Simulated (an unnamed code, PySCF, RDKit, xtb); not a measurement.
**Isomers of C7H5FO, a sample narrowed down**

Which of a sample of isomers of C7H5FO is the most stable in the gas at 298.15 K, and what are its properties? The sample is small against all isomers, and the most stable one of this formula need not be in it.

The funnel: GFN2-xTB relaxations, single points with a density functional, relaxations at B3LYP-D3(BJ)/def2-SVP, harmonic vibrations (at GFN2-xTB), and a last energy at a higher level. All values are calculated.

## (1) Candidates

Isomers were taken from a list of plausible structures; this is a sample, not all of them. That gives 4 candidates.

```csv
label,SMILES,spin
c099,C#CC1=CC(O)=C1CF,singlet
c108,C#CC1=C(CF)C(=O)C1,singlet
c325,C#CC1=C(CF)C(O)=C1,singlet
c500,C#CC1=CC(=O)[C@@H]1CF,singlet
```

Candidates are built by distance geometry, with a force field where one applies, in up to four conformers (letters a to d).

## (2) Cheap relaxation of all starts

All 8 starts are relaxed the same way. One of them, c500a (taken from a list of tautomers, embedded by distance geometry and MMFF94), in full:

Contents of start.xyz:

```xyz
14
c500a
C     -2.809452     2.812482     0.349570
C     -1.686420     2.431471     0.536350
C     -0.177514     2.020369     0.726756
C      0.984936     2.639976     0.399819
C      1.732746     1.504026     1.014722
C      0.449550     0.863325     1.456994
C      0.181803    -0.509832     0.902623
F     -1.005776    -0.918521     1.180289
O      2.938513     1.278698     1.083076
H     -3.824580     3.055448     0.195831
H      1.244212     3.540065    -0.093114
H      0.326890     0.855918     2.565533
H      0.327359    -0.533421    -0.217441
H      0.921390    -1.246464     1.293186
```

Started as:

```console
xtb start.xyz --gfn 2 --opt
```

Standard output, shortened:

```text
* xtb version 6.7.1
[...]
          :  # basis functions                  41          :
[...]
          :  # electrons                        46          :
[...]
          :  Hamiltonian                  GFN2-xTB          :
[...]
          :  net charge                          0          :
          :  unpaired electrons                  0          :
[...]
   *** convergence criteria satisfied after 11 iterations ***
[...]
   *** GEOMETRY OPTIMIZATION CONVERGED AFTER 15 ITERATIONS ***
[...]
   *** convergence criteria satisfied after 3 iterations ***
[...]
         ::                     SUMMARY                     ::
         :::::::::::::::::::::::::::::::::::::::::::::::::::::
         :: total energy             -26.201970435162 Eh    ::
         :: gradient norm              0.000538273569 Eh/a0 ::
         :: HOMO-LUMO gap              2.652524248409 eV    ::
         ::.................................................::
         :: SCC energy               -26.585847692593 Eh    ::
         :: -> isotropic ES            0.037608172905 Eh    ::
         :: -> anisotropic ES         -0.002106052996 Eh    ::
         :: -> anisotropic XC          0.010371147095 Eh    ::
         :: -> dispersion             -0.009989834186 Eh    ::
         :: repulsion energy           0.383877257431 Eh    ::
         :: add. restraining           0.000000000000 Eh    ::
         :: total charge              -0.000000000000 e     ::
         :::::::::::::::::::::::::::::::::::::::::::::::::::::
[...]
        23        2.0000           -0.4125402             -11.2258 (HOMO)
        24                         -0.3150618              -8.5733 (LUMO)
[...]
          | TOTAL ENERGY              -26.201970435162 Eh   |
          | GRADIENT NORM               0.000538273569 Eh/α |
          | HOMO-LUMO GAP               2.652524248409 eV   |
           -------------------------------------------------
[...]
```

## (3) What the search left

8 of the 8 relaxations converged. 8 distinct structures remain:

```csv
label,start,SMILES after,spin,energy (kcal/mol)
c108a,drawn,C#CC1=C(CF)C(=O)C1,singlet,0.0
c500a,drawn,C#CC1=CC(=O)[C@@H]1CF,singlet,2.5
c500c,drawn,C#CC1=CC(=O)[C@@H]1CF,singlet,2.8
c500b,drawn,C#CC1=CC(=O)[C@@H]1CF,singlet,4.0
c099a,drawn,C#CC1=CC(O)=C1CF,singlet,38.2
c325a,drawn,C#CC1=C(CF)C(O)=C1,singlet,39.0
c325b,drawn,C#CC1=C(CF)C(O)=C1,singlet,39.5
c099b,drawn,C#CC1=CC(O)=C1CF,singlet,40.0
```

## (4) Screening with a density functional

A choice of the minima (the low ones first, few conformers of a pattern, up to a cap) and the lowest that fell apart get a single point at r2SCAN-D4/def2-SVP on the tight-binding geometry, and one at HF/STO-3G for comparison. Some singlets are also tried as triplets at the same geometry (label ending in t). The first, c108a:

Contents of input.yaml:

```yaml
crystal:
  periodic: [false, false, false]
  atoms:
    - symbol: C
      position_ang: [1.298455, 1.737713, -1.558237]
    - symbol: C
      position_ang: [0.445724, 1.777373, -0.708998]
    - symbol: C
      position_ang: [-0.535604, 1.860297, 0.271649]
    - symbol: C
      position_ang: [-1.335551, 0.957003, 0.898748]
    - symbol: C
      position_ang: [-1.529445, -0.512477, 0.827901]
    - symbol: C
      position_ang: [-1.974827, 2.004572, 1.713492]
    - symbol: C
      position_ang: [-1.084826, 3.061676, 1.025830]
    - symbol: F
      position_ang: [-0.669324, -1.095991, -0.068081]
    - symbol: O
      position_ang: [-2.825042, 2.042557, 2.555140]
    - symbol: H
      position_ang: [2.037489, 1.671563, -2.300177]
    - symbol: H
      position_ang: [-2.549869, -0.755403, 0.502827]
    - symbol: H
      position_ang: [-1.344973, -0.976779, 1.805521]
    - symbol: H
      position_ang: [-0.380649, 3.570912, 1.682005]
    - symbol: H
      position_ang: [-1.618756, 3.795262, 0.423691]
basis:
  gaussian: {orbitals: def2-SVP}
hamiltonian: {xc: {name: r2SCAN}, dispersion: d4}
scf: {lower_state_search: off}
output: {orbitals: {seedname: orbitals}}
```

Started as:

```console
dft run input.yaml --threads 2 --pin off --max-ram 5220MiB --events-out events.jsonl --progress --plain --runs-dir runs
```

Standard output, shortened:

```text
Warning: RAYON_NUM_THREADS=2 ignored (pool sized by the plan → 2); use --threads N
Functional definition: r2SCAN
  name "r2SCAN"
[...]
1687 factors; their error is unknown
[...]
mean field -12085.01258247 eV, -444.1160208901 hartree, gradient 8.5e-6 eV, S^2 0.000000; 0 other end points of the search recorded, 0 dependent functions left out
reference -12085.01259249 eV, -444.1160212582 hartree; 32, 32 occupied and 119, 119 virtual orbitals, 1687 factors
Total energy: -12085.10663848 eV, -444.1194773845 hartree
Checks for a lower state left out: stability, starts, cluster_reference, orbital_swaps, neighbouring_geometries, increment
```

Wall time 4.2 s (2 threads of Arm Neoverse V2, shared host); peak memory 0.19 GiB.

Relative energies in kcal/mol, each column from its lowest structure that stays in one piece:

```csv
label,SMILES,spin,GFN2-xTB,HF/STO-3G,r2SCAN-D4/def2-SVP
c108a,C#CC1=C(CF)C(=O)C1,singlet,0.0,0.0,0.0
c500c,C#CC1=CC(=O)[C@@H]1CF,singlet,2.8,2.6,0.5
c500a,C#CC1=CC(=O)[C@@H]1CF,singlet,2.5,3.1,1.8
c099a,C#CC1=CC(O)=C1CF,singlet,38.2,61.4,50.0
c325a,C#CC1=C(CF)C(O)=C1,singlet,39.0,62.7,50.7
c099b,C#CC1=CC(O)=C1CF,singlet,40.0,62.6,51.1
c325b,C#CC1=C(CF)C(O)=C1,singlet,39.5,62.1,51.6
c108at,C#CC1=C(CF)C(=O)C1,triplet,–,–,62.7
c500ct,C#CC1=CC(=O)[C@@H]1CF,triplet,–,–,64.7
```

Measured from c108a, GFN2-xTB misplaces c325b by 12 kcal/mol against r2SCAN-D4/def2-SVP, so minima dropped on its energies alone could hide the lowest isomer.

## (5) Third filter: density-functional geometries

3 candidates are relaxed at B3LYP-D3(BJ)/def2-SVP (chosen among the lowest in one piece, one conformer a pattern). The first, c108a:

Contents of input.yaml:

```yaml
crystal:
  periodic: [false, false, false]
  atoms:
    - {symbol: C, position_ang: [1.298455, 1.737713, -1.558237]}
    - {symbol: C, position_ang: [0.445724, 1.777373, -0.708998]}
    - {symbol: C, position_ang: [-0.535604, 1.860297, 0.271649]}
    - {symbol: C, position_ang: [-1.335551, 0.957003, 0.898748]}
    - {symbol: C, position_ang: [-1.529445, -0.512477, 0.827901]}
    - {symbol: C, position_ang: [-1.974827, 2.004572, 1.713492]}
    - {symbol: C, position_ang: [-1.084826, 3.061676, 1.025830]}
    - {symbol: F, position_ang: [-0.669324, -1.095991, -0.068081]}
    - {symbol: O, position_ang: [-2.825042, 2.042557, 2.555140]}
    - {symbol: H, position_ang: [2.037489, 1.671563, -2.300177]}
    - {symbol: H, position_ang: [-2.549869, -0.755403, 0.502827]}
    - {symbol: H, position_ang: [-1.344973, -0.976779, 1.805521]}
    - {symbol: H, position_ang: [-0.380649, 3.570912, 1.682005]}
    - {symbol: H, position_ang: [-1.618756, 3.795262, 0.423691]}
basis:
  gaussian: {orbitals: def2-SVP}
scf: {lower_state_search: "off"}
hamiltonian: {xc: {name: B3LYP}, dispersion: d3bj}
relax: {f_tol: 0.006}
```

Started as:

```console
dft run input.yaml --threads 2 --pin off --max-ram 5220MiB --events-out events.jsonl --progress --plain --runs-dir runs
```

Standard output, shortened:

```text
Warning: RAYON_NUM_THREADS=2 ignored (pool sized by the plan → 2); use --threads N
[...]
Functional definition: B3LYP
  name "B3LYP"
[...]
1722 factors; integrals over basis functions are off by at most 2.9e-4 eV
[...]
mean field -12091.63392432 eV, -444.3593507150 hartree, gradient 6.2e-6 eV, S^2 0.000000; 0 other end points of the search recorded, 0 dependent functions left out
[...]
Atom 10 at    -2.570820    -0.764573     0.534752 Å, force    -0.000078     0.000000     0.000702 eV/Å
Atom 11 at    -1.355712    -0.985849     1.817444 Å, force     0.000795    -0.000106    -0.000043 eV/Å
Atom 12 at    -0.371692     3.589620     1.688581 Å, force     0.000143    -0.000158     0.000281 eV/Å
Atom 13 at    -1.624460     3.815003     0.414585 Å, force    -0.000127    -0.000046    -0.000308 eV/Å
Dipole moment:     0.293492     0.064780    -0.285463 e Å
Checks for a lower state left out: stability, starts, cluster_reference, orbital_swaps, neighbouring_geometries, increment
```

Run time: 40 s. Hardware: 2 threads of Arm Neoverse V2, shared host; peak memory 0.4 GiB.

Energy change by step (eV): 0.0000, -0.0596, -0.0644, -0.0647, -0.0648, -0.0649, -0.0649, -0.0649.

After the run. Bond lengths: C1–C2 1.215 Å, C2–C3 1.408 Å, C3–C4 1.367 Å, C4–C5 1.484 Å, C4–C6 1.493 Å, C3–C7 1.538 Å, C6–C7 1.559 Å, C5–F8 1.376 Å, C6–O9 1.201 Å, C1–H10 1.074 Å, C5–H11 1.106 Å, C5–H12 1.106 Å, C7–H13 1.102 Å, C7–H14 1.102 Å. Some angles: C1–C2–C3 177.3°, C2–C3–C4 134.2°, C2–C3–C7 130.4°, C4–C3–C7 95.5°, C3–C4–C5 135.1°, C3–C4–C6 91.7°, C5–C4–C6 133.2°, C4–C5–F8 111.4°, C4–C6–C7 89.7°, C4–C6–O9 135.6°.

## (6) After refinement

```csv
label,spin,r2SCAN-D4/def2-SVP (kcal/mol),"B3LYP-D3(BJ)/def2-SVP, relaxed (kcal/mol)",time
c108a,singlet,0.0,0.0,40 s
c500c,singlet,0.5,0.3,47 s
c099a,singlet,50.0,48.8,46 s
```

c108a: Bond lengths: C1–C2 1.215 Å, C2–C3 1.408 Å, C3–C4 1.367 Å, C4–C5 1.484 Å, C4–C6 1.493 Å, C3–C7 1.538 Å, C6–C7 1.559 Å, C5–F8 1.376 Å, C6–O9 1.201 Å, C1–H10 1.074 Å, C5–H11 1.106 Å, C5–H12 1.106 Å, C7–H13 1.102 Å, C7–H14 1.102 Å. Some angles: C1–C2–C3 177.3°, C2–C3–C4 134.2°, C2–C3–C7 130.4°, C4–C3–C7 95.5°, C3–C4–C5 135.1°, C3–C4–C6 91.7°, C5–C4–C6 133.2°, C4–C5–F8 111.4°, C4–C6–C7 89.7°, C4–C6–O9 135.6°.

c500c: Bond lengths: C1–C2 1.216 Å, C2–C3 1.408 Å, C3–C4 1.364 Å, C4–C5 1.489 Å, C3–C6 1.540 Å, C5–C6 1.571 Å, C6–C7 1.513 Å, C7–F8 1.381 Å, C5–O9 1.199 Å, C1–H10 1.074 Å, C4–H11 1.091 Å, C6–H12 1.104 Å, C7–H13 1.104 Å, C7–H14 1.104 Å. Some angles: C1–C2–C3 177.7°, C2–C3–C4 134.5°, C2–C3–C6 129.9°, C4–C3–C6 95.5°, C3–C4–C5 92.2°, C4–C5–C6 89.4°, C4–C5–O9 137.1°, C6–C5–O9 133.4°, C3–C6–C5 82.8°, C3–C6–C7 117.8°.

c099a: Bond lengths: C1–C2 1.218 Å, C2–C3 1.401 Å, C3–C4 1.354 Å, C4–C5 1.546 Å, C3–C6 1.592 Å, C5–C6 1.347 Å, C6–C7 1.477 Å, C7–F8 1.399 Å, C5–O9 1.328 Å, C1–H10 1.074 Å, C4–H11 1.088 Å, O9–H12 0.973 Å, C7–H13 1.107 Å, C7–H14 1.108 Å. Some angles: C1–C2–C3 177.5°, C2–C3–C4 136.4°, C2–C3–C6 133.2°, C4–C3–C6 90.5°, C3–C4–C5 89.2°, C4–C5–C6 92.8°, C4–C5–O9 130.2°, C6–C5–O9 137.1°, C3–C6–C5 87.6°, C3–C6–C7 138.5°.

## (7) Vibrations and thermal terms

The lowest few go on as finalists. In this search the thermal terms come from GFN2-xTB at its own nearest minimum. The first, c108a:

Contents of start.xyz:

```xyz
14
c108a
C      1.318340     1.737670    -1.572737
C      0.453667     1.758820    -0.718842
C     -0.540840     1.849299     0.274059
C     -1.344281     0.939761     0.903371
C     -1.529106    -0.530564     0.824367
C     -1.987466     2.007945     1.725106
C     -1.087131     3.073340     1.027886
F     -0.668905    -1.095448    -0.088937
O     -2.839338     2.044170     2.570286
H      2.080546     1.699083    -2.328608
H     -2.570820    -0.764573     0.534752
H     -1.355712    -0.985849     1.817444
H     -0.371692     3.589620     1.688581
H     -1.624460     3.815003     0.414585
```

Started as:

```console
xtb start.xyz --gfn 2 --ohess tight
```

Standard output, shortened:

```text
[...]
         ::                     SUMMARY                     ::
         :::::::::::::::::::::::::::::::::::::::::::::::::::::
         :: total energy             -26.205953836742 Eh    ::
         :: gradient norm              0.000284905455 Eh/a0 ::
         :: HOMO-LUMO gap              2.780567622544 eV    ::
         ::.................................................::
         :: SCC energy               -26.590636302572 Eh    ::
         :: -> isotropic ES            0.038047347937 Eh    ::
         :: -> anisotropic ES         -0.001481662889 Eh    ::
         :: -> anisotropic XC          0.009381404590 Eh    ::
         :: -> dispersion             -0.009746761853 Eh    ::
         :: repulsion energy           0.384682465830 Eh    ::
         :: add. restraining           0.000000000000 Eh    ::
         :: total charge               0.000000000000 e     ::
         :::::::::::::::::::::::::::::::::::::::::::::::::::::
[...]
          | TOTAL ENERGY              -26.205953836736 Eh   |
          | TOTAL ENTHALPY            -26.101111305643 Eh   |
          | TOTAL FREE ENERGY         -26.145520262801 Eh   |
          | GRADIENT NORM               0.000284906259 Eh/α |
[...]
```

## (8) Zero-point energy and free-energy terms

As xtb prints them, at 298.15 K, with its own treatment of low modes:

```csv
label,SMILES,spin,lowest mode (cm⁻¹),zero-point (kcal/mol),G − E (kcal/mol)
c108a,C#CC1=C(CF)C(=O)C1,singlet,40,59.6,37.9
c500c,C#CC1=CC(=O)[C@@H]1CF,singlet,60,59.7,38.3
c099a,C#CC1=CC(O)=C1CF,singlet,42,58.7,37.0
```

## (9) The final energy

Single points at CCSD(T)/def2-SVP + MP2/def2-TZVPP - MP2/def2-SVP on the refined geometries decide the order.

c108a, CCSD(T)/def2-SVP:

Contents of input.yaml:

```yaml
crystal:
  periodic: [false, false, false]
  atoms:
    - {symbol: C, position_ang: [1.318340, 1.737670, -1.572737]}
    - {symbol: C, position_ang: [0.453667, 1.758820, -0.718842]}
    - {symbol: C, position_ang: [-0.540840, 1.849299, 0.274059]}
    - {symbol: C, position_ang: [-1.344281, 0.939761, 0.903371]}
    - {symbol: C, position_ang: [-1.529106, -0.530564, 0.824367]}
    - {symbol: C, position_ang: [-1.987466, 2.007945, 1.725106]}
    - {symbol: C, position_ang: [-1.087131, 3.073340, 1.027886]}
    - {symbol: F, position_ang: [-0.668905, -1.095448, -0.088937]}
    - {symbol: O, position_ang: [-2.839338, 2.044170, 2.570286]}
    - {symbol: H, position_ang: [2.080546, 1.699083, -2.328608]}
    - {symbol: H, position_ang: [-2.570820, -0.764573, 0.534752]}
    - {symbol: H, position_ang: [-1.355712, -0.985849, 1.817444]}
    - {symbol: H, position_ang: [-0.371692, 3.589620, 1.688581]}
    - {symbol: H, position_ang: [-1.624460, 3.815003, 0.414585]}
basis:
  gaussian: {orbitals: def2-SVP}
correlation: {method: ccsd_t, frozen_orbitals: {H: 0, O: 1, C: 1, F: 1}}
```

Started as:

```console
dft run input.yaml --threads 2 --pin off --max-ram 5220MiB --events-out events.jsonl --progress --plain --runs-dir runs
```

Standard output, shortened:

```text
Warning: RAYON_NUM_THREADS=2 ignored (pool sized by the plan → 2); use --threads N
Functional definition: HF
  name "HF"
[...]
1542 factors; integrals over basis functions are off by at most 1.3e-3 eV
[...]
mean field -12022.63673123 eV, -441.8237506368 hartree, gradient 2.6e-6 eV, S^2 0.000000; 0 other end points of the search recorded, 0 dependent functions left out; unrestricted orbitals would lower it
9 core orbitals not correlated: weight in the atoms' cores, before any rotation towards them, 1.000 or more for the frozen orbitals, at most 0.000 for the correlated occupied ones
reference -12022.63673123 eV, -441.8237506368 hartree; 23, 23 occupied and 119, 119 virtual orbitals, 1542 factors
second order -34.24670637 eV of doubles, -0.00000000 eV of singles
cycle   1  -34.18006752 eV  change    6.7e-2 eV  update   1.6e-1
[...]
cycle  12  -35.43272222 eV  change   -8.8e-6 eV  update   6.1e-6
perturbative correction -1.37683389 eV, -0.0505977120 hartree
Total energy: -12059.44628734 eV, -443.1764768734 hartree
```

It took 2 min on 2 threads of Arm Neoverse V2, shared host; peak memory 1.5 GiB.

## (10) c108a at MP2/def2-TZVPP

Changes to input.yaml since step 9:

```diff
@@ -18,3 +18,6 @@
 basis:
-  gaussian: {orbitals: def2-SVP}
-correlation: {method: ccsd_t, frozen_orbitals: {H: 0, O: 1, C: 1, F: 1}}
+  gaussian:
+    orbitals: def2-TZVPP
+correlation:
+  method: mp2
+  frozen_orbitals: {H: 0, O: 1, C: 1, F: 1}
```

Started as:

```console
dft run input.yaml --threads 2 --pin off --max-ram 5220MiB --events-out events.jsonl --progress --plain --runs-dir runs
```

Standard output, shortened:

```text
Warning: RAYON_NUM_THREADS=2 ignored (pool sized by the plan → 2); use --threads N
Functional definition: HF
  name "HF"
[...]
2166 factors; integrals over basis functions are off by at most 1.1e-3 eV
[...]
mean field -12036.63515878 eV, -442.3381833607 hartree, gradient 7.4e-6 eV, S^2 0.000000; 0 other end points of the search recorded, 0 dependent functions left out; unrestricted orbitals would lower it
9 core orbitals not correlated: weight in the atoms' cores, before any rotation towards them, 1.000 or more for the frozen orbitals, at most 0.000 for the correlated occupied ones
reference -12036.63515878 eV, -442.3381833607 hartree; 23, 23 occupied and 317, 317 virtual orbitals, 2166 factors
second order -42.39941970 eV of doubles, -0.00000000 eV of singles
Total energy: -12079.03457848 eV, -443.8963332953 hartree
```

Run time: 26 s. Hardware: 2 threads of Arm Neoverse V2, shared host; peak memory 1.3 GiB.

## (11) c500c at CCSD(T)/def2-SVP

Contents of input.yaml:

```yaml
crystal:
  periodic: [false, false, false]
  atoms:
    - {symbol: C, position_ang: [2.577379, 2.066517, -0.795574]}
    - {symbol: C, position_ang: [1.552561, 1.887316, -0.166873]}
    - {symbol: C, position_ang: [0.344760, 1.649410, 0.517440]}
    - {symbol: C, position_ang: [-0.122347, 1.945287, 1.764608]}
    - {symbol: C, position_ang: [-1.418071, 1.260031, 1.504796]}
    - {symbol: C, position_ang: [-0.928322, 0.919248, 0.051218]}
    - {symbol: C, position_ang: [-0.811624, -0.547074, -0.301529]}
    - {symbol: F, position_ang: [-0.122784, -1.215004, 0.691478]}
    - {symbol: O, position_ang: [-2.425240, 1.026068, 2.110941]}
    - {symbol: H, position_ang: [3.489605, 2.230947, -1.338636]}
    - {symbol: H, position_ang: [0.306668, 2.477210, 2.615004]}
    - {symbol: H, position_ang: [-1.489827, 1.449767, -0.737797]}
    - {symbol: H, position_ang: [-1.818245, -0.990068, -0.395443]}
    - {symbol: H, position_ang: [-0.270932, -0.683236, -1.254952]}
basis:
  gaussian:
    orbitals: def2-SVP
correlation:
  method: ccsd_t
  frozen_orbitals: {H: 0, O: 1, C: 1, F: 1}
```

Started as:

```console
dft run input.yaml --threads 2 --pin off --max-ram 5220MiB --events-out events.jsonl --progress --plain --runs-dir runs
```

Standard output, shortened:

```text
Warning: RAYON_NUM_THREADS=2 ignored (pool sized by the plan → 2); use --threads N
Functional definition: HF
  name "HF"
[...]
1539 factors; integrals over basis functions are off by at most 1.2e-3 eV
[...]
mean field -12022.62710311 eV, -441.8233968101 hartree, gradient 3.0e-6 eV, S^2 0.000000; 0 other end points of the search recorded, 0 dependent functions left out; unrestricted orbitals would lower it
9 core orbitals not correlated: weight in the atoms' cores, before any rotation towards them, 1.000 or more for the frozen orbitals, at most 0.000 for the correlated occupied ones
reference -12022.62710311 eV, -441.8233968101 hartree; 23, 23 occupied and 119, 119 virtual orbitals, 1539 factors
second order -34.29363477 eV of doubles, -0.00000000 eV of singles
cycle   1  -34.21740216 eV  change    7.6e-2 eV  update   1.6e-1
[...]
cycle  12  -35.47330765 eV  change   -7.3e-6 eV  update   6.2e-6
perturbative correction -1.38233706 eV, -0.0507999500 hartree
Total energy: -12059.48274783 eV, -443.1778167716 hartree
```

It took 2 min on 2 threads of Arm Neoverse V2, shared host; peak memory 1.6 GiB.

For c108a, c500c, c099a the log finds that unrestricted Hartree-Fock orbitals lie lower, a sign to watch the closed-shell reference there.

(Part 1 of 2 ends here.)
